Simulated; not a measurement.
# Ba2CuP2O8: the cost of one run

Computed with an electronic-structure code (DFT r²SCAN, scalar-relativistic, plane waves, PAW (the target; the first runs use scalar-relativistic PBE), unless a step's input says otherwise).

## 1. Starting point

The structure is monoclinic, space group C2/m (No. 12). The conventional cell has a = 12.235 Å, b = 5.143 Å, c = 6.916 Å, α = 90.00°, β = 105.70°, γ = 90.00°. Ba (site symmetry m) has 9 O at 2.64 to 3.01 Å as nearest neighbours. Cu (site symmetry 2/m) is surrounded by 4 O at 1.94 Å. P (site symmetry m) has 4 O at 1.51 to 1.56 Å as nearest neighbours. O (site symmetry 1) is surrounded by 1 P at 1.56 Å and 1 Cu at 1.94 Å. O (site symmetry m) is surrounded by 1 P at 1.54 Å. Around O (site symmetry m) lie 1 P at 1.51 Å.

As a file:

```cif
data_structure
_symmetry_space_group_name_H-M 'P 1'
_symmetry_Int_Tables_number 1
_cell_length_a 6.6360
_cell_length_b 6.6360
_cell_length_c 6.9160
_cell_angle_alpha 104.447
_cell_angle_beta 104.447
_cell_angle_gamma 45.603
_cell_volume 209.48
loop_
_atom_site_label
_atom_site_type_symbol
_atom_site_fract_x
_atom_site_fract_y
_atom_site_fract_z
_atom_site_occupancy
Ba1 Ba 0.82641 0.82641 0.78485 1
Ba2 Ba 0.17359 0.17359 0.21515 1
Cu1 Cu 0.50000 0.50000 0.50000 1
P1 P 0.86727 0.86727 0.29861 1
P2 P 0.13273 0.13273 0.70139 1
O1 O 0.87756 0.36484 0.56314 1
O2 O 0.63516 0.12244 0.43686 1
O3 O 0.12244 0.63516 0.43686 1
O4 O 0.36484 0.87756 0.56314 1
O5 O 0.74572 0.74572 0.15946 1
O6 O 0.04686 0.04686 0.82294 1
O7 O 0.95314 0.95314 0.17706 1
O8 O 0.25428 0.25428 0.84054 1
```

The moments start at Cu 1.00 μB.

## 2. Relaxing cell and atoms (PBE, 4×4×4 mesh)

Contents of input.yaml:

```yaml
crystal:
  lattice:
    - [6.1174097331, -2.57168958, 0.0]
    - [6.1174097331, 2.57168958, 0.0]
    - [-1.8716624189, 0.0, 6.6578749769]
  atoms:
    - { symbol: Ba, position: [0.82641203, 0.82641203, 0.78484701] }
    - { symbol: Ba, position: [0.17358797, 0.17358797, 0.21515299] }
    - { symbol: Cu, position: [0.5, 0.5, 0.5], spin: 1.0 }
    - { symbol: P, position: [0.86726786, 0.86726786, 0.298611] }
    - { symbol: P, position: [0.13273214, 0.13273214, 0.701389] }
    - { symbol: O, position: [0.8775571, 0.36483697, 0.56313542] }
    - { symbol: O, position: [0.63516303, 0.1224429, 0.43686458] }
    - { symbol: O, position: [0.1224429, 0.63516303, 0.43686458] }
    - { symbol: O, position: [0.36483697, 0.8775571, 0.56313542] }
    - { symbol: O, position: [0.7457155, 0.7457155, 0.15946237] }
    - { symbol: O, position: [0.04685863, 0.04685863, 0.8229368] }
    - { symbol: O, position: [0.95314137, 0.95314137, 0.1770632] }
    - { symbol: O, position: [0.2542845, 0.2542845, 0.84053763] }
basis:
  ecutwfc: 420
  ecutrho_ratio: 4
kpoints:
  mp_grid: { grid: [4, 4, 4] }
hamiltonian:
  xc: pbe
scf:
  occupations: { method: gaussian, width: 0.05 }
output:
  forces: true
  stress: true
  eigenvalues: true
  populations: true
magnetization:
  spin_polarized: true
relax:
  f_tol: 0.03
  max_steps: 60
  cell: { stress_tol: 0.3 }
```

Started as:

```bash
dft run input.yaml --threads 8 --pin off --max-ram 22528MiB --backend cpu --events-out ev --progress --plain --runs-dir out
```

What time and memory should one allow on 8 threads of Intel Xeon 6975P-C (Granite Rapids), shared host?

About 26 s, with a peak of 1.3 GiB.
